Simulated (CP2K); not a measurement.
**GFN2-xTB run of CH4O2Sn (SMILES O=[CH][SnH2][OH])**

What is the vertical electron affinity of CH4O2Sn at GFN2-xTB? 

The calculation is run with CP2K 2026.2.

3 further runs of the same task are left out: 3 that didn't finish.

## (1) The structure to begin with

CH4O2Sn: 8 atoms, total charge 0, spin state singlet. SMILES: `O=[CH][SnH2][OH]`. Geometry: a GFN2-xTB relaxation, a rough one for these elements and not checked as a minimum. This is one conformer, not always the lowest.

Bond lengths: O1–C2 1.188 Å, C2–Sn3 2.245 Å, Sn3–O4 1.962 Å, C2–H5 1.100 Å, Sn3–H6 1.695 Å, Sn3–H7 1.710 Å, O4–H8 0.955 Å. Angles: O1–C2–Sn3 122.7°, C2–Sn3–O4 109.4°, O1–C2–H5 121.6°, Sn3–C2–H5 115.7°, C2–Sn3–H6 116.1°, C2–Sn3–H7 115.0°, O4–Sn3–H6 102.2°, O4–Sn3–H7 106.3°, Sn3–O4–H8 116.5°, H6–Sn3–H7 106.7°.

## (2) The energy at GFN2-xTB

The input, gas.inp:

```
&GLOBAL
  PROJECT gas
  RUN_TYPE ENERGY
  PRINT_LEVEL MEDIUM
&END GLOBAL
&FORCE_EVAL
  METHOD Quickstep
  &DFT
    ! Quickstep
    &QS
      METHOD XTB
      EPS_DEFAULT 1.0E-10
      &XTB
        GFN_TYPE TBLITE
        &TBLITE
          METHOD GFN2
        &END TBLITE
        CHECK_ATOMIC_CHARGES F
      &END XTB
    &END QS
    ! cluster boundary conditions
    &POISSON
      PERIODIC NONE
      POISSON_SOLVER ANALYTIC
    &END POISSON
    ! SCF settings
    &SCF
      SCF_GUESS ATOMIC
      EPS_SCF 1.0E-06
      MAX_SCF 150
      ADDED_MOS 2
      &DIAGONALIZATION
        ALGORITHM STANDARD
      &END DIAGONALIZATION
      &MIXING
        METHOD DIRECT_P_MIXING
        ALPHA 0.4
      &END MIXING
    &END SCF
    ! extra output
    &PRINT
      &MOMENTS
        PERIODIC F
        REFERENCE COM
        MAX_MOMENT 1
      &END MOMENTS
      &MO ON
        ENERGIES T
        OCCUPATION_NUMBERS T
        NDIGITS 6
        &EACH
          QS_SCF 0
        &END EACH
        ADD_LAST NUMERIC
      &END MO
      &HIRSHFELD OFF
      &END HIRSHFELD
    &END PRINT
  &END DFT
  &SUBSYS
    ! box in angstrom
    &CELL
      ABC 19.2 19.9 20
      PERIODIC NONE
    &END CELL
    &COORD
      O     -1.026140    -0.108760    -2.019240
      C     -0.483760     0.695320    -1.333670
      Sn     0.446710     0.175490     0.642280
      O     -0.197450    -1.584830     1.222280
      H     -0.411030     1.751970    -1.631990
      H      0.018100     1.163950     1.951390
      H      2.154240     0.081980     0.634000
      H     -0.500680    -2.175120     0.534940
    &END COORD
    &TOPOLOGY
      &CENTER_COORDINATES
      &END CENTER_COORDINATES
    &END TOPOLOGY
  &END SUBSYS
&END FORCE_EVAL
```

Command:

```sh
$ OMP_NUM_THREADS=1 cp2k.psmp gas.inp > gas.out
```

What it wrote:

```text
CP2K| version string:                                       CP2K version 2026.2
[...]
 GLOBAL| Method name                                                        CP2K
[...]
 GLOBAL| Run type                                                         ENERGY
[...]
                             - Atoms:                                          8
[...]
                             - Spherical basis functions:                     25
[...]
 Number of electrons:                                                         24
[...]
  *** SCF run converged in    22 steps ***
[...]
  Fermi energy:                                                -0.34198628180770
[...]
 TB_DIPOLE| Moment [Debye]          1.01514850       1.77203026      -0.15888647
 TB_DIPOLE| Derivative [a.u.]       0.00000000       0.00000000       0.00000000
[...]
 ENERGY| Total FORCE_EVAL ( QS ) energy [hartree]            -14.338181688479354
[...]
```

It took 0.86 s on 1 thread of Intel Xeon 6975P-C (Granite Rapids), shared host; peak memory 0.19 GiB.

## (3) The doublet anion at the same level

The input, run.inp:

```
&GLOBAL
 PROJECT_NAME run
 RUN_TYPE ENERGY
 PRINT_LEVEL MEDIUM
&END GLOBAL

&FORCE_EVAL
 METHOD QS
 &DFT
  CHARGE -1
  MULTIPLICITY 2
  UNRESTRICTED_KOHN_SHAM T
  &QS
   METHOD XTB
   EPS_DEFAULT 1.0E-10
   &XTB
    GFN_TYPE TBLITE
    &TBLITE
     METHOD GFN2
    &END TBLITE
    CHECK_ATOMIC_CHARGES F
   &END XTB
  &END QS
  &POISSON
   PERIODIC NONE
   POISSON_SOLVER ANALYTIC
  &END POISSON
  &SCF
   SCF_GUESS ATOMIC
   EPS_SCF 1.0E-06
   MAX_SCF 150
   ADDED_MOS 8
   &DIAGONALIZATION
    ALGORITHM STANDARD
   &END DIAGONALIZATION
   &MIXING
    METHOD DIRECT_P_MIXING
    ALPHA 0.4
   &END MIXING
   &SMEAR ON
    METHOD FERMI_DIRAC
    ELECTRONIC_TEMPERATURE [K] 300
   &END SMEAR
  &END SCF
  &PRINT
   &MOMENTS
    PERIODIC F
    REFERENCE COM
    MAX_MOMENT 1
   &END MOMENTS
   &MO ON
    ENERGIES T
    OCCUPATION_NUMBERS T
    NDIGITS 6
    &EACH
     QS_SCF 0
    &END EACH
    ADD_LAST NUMERIC
   &END MO
   &HIRSHFELD OFF
   &END HIRSHFELD
  &END PRINT
 &END DFT
 &SUBSYS
  &CELL
   ABC 19.2 19.9 20
   PERIODIC NONE
  &END CELL
  &COORD
   O     -1.026140    -0.108760    -2.019240
   C     -0.483760     0.695320    -1.333670
   Sn     0.446710     0.175490     0.642280
   O     -0.197450    -1.584830     1.222280
   H     -0.411030     1.751970    -1.631990
   H      0.018100     1.163950     1.951390
   H      2.154240     0.081980     0.634000
   H     -0.500680    -2.175120     0.534940
  &END COORD
  &TOPOLOGY
   &CENTER_COORDINATES
   &END CENTER_COORDINATES
  &END TOPOLOGY
 &END SUBSYS
&END FORCE_EVAL
```

Command:

```sh
$ OMP_NUM_THREADS=1 cp2k.psmp -i run.inp > run.out 2>&1
```

What it wrote:

```text
CP2K| version string:                                       CP2K version 2026.2
[...]
 GLOBAL| Method name                                                        CP2K
[...]
 GLOBAL| Run type                                                         ENERGY
[...]
                             - Atoms:                                          8
[...]
                             - Spherical basis functions:                     25
[...]
 Number of electrons:                                                         13
[...]
  *** SCF run converged in    22 steps ***
[...]
  Fermi energy:                                                -0.03815147520733
[...]
 TB_DIPOLE| Moment [Debye]          2.00259376       0.89173713       2.50637655
 TB_DIPOLE| Derivative [a.u.]       0.00000000       0.00000000       0.00000000
[...]
 ENERGY| Total FORCE_EVAL ( QS ) energy [hartree]            -14.516768368331068
[...]
```

Wall time 0.94 s (1 thread of Intel Xeon 6975P-C (Granite Rapids), shared host); peak memory 0.18 GiB.

## (4) Summary of results

At GFN2-xTB:

| quantity | value |
| --- | --- |
| singlet CH4O2Sn: total energy | -14.33818 Eh |
| singlet CH4O2Sn: dipole moment (from atomic charges alone) | 2.05 D |
| singlet CH4O2Sn: HOMO energy | -11.01 eV |
| singlet CH4O2Sn: LUMO energy | -8.41 eV |
| singlet CH4O2Sn: HOMO–LUMO gap | 2.60 eV |
| doublet anion: total energy | -14.51677 Eh |
| doublet anion: HOMO energy (highest over α and β) | -1.33 eV |
| doublet anion: LUMO energy (lowest over α and β) | -0.74 eV |
| vertical electron affinity (to the doublet anion) | 4.860 eV |

In words: At fixed nuclei the extra electron is bound by 4.86 eV (469 kJ/mol). A minimal valence basis can't be trusted even for the sign of an electron affinity. No empirical shift is applied, and without it xTB methods put this difference several eV too high. The dipole (singlet CH4O2Sn) comes from point charges on the atoms alone, without atomic dipoles, so it is partial.
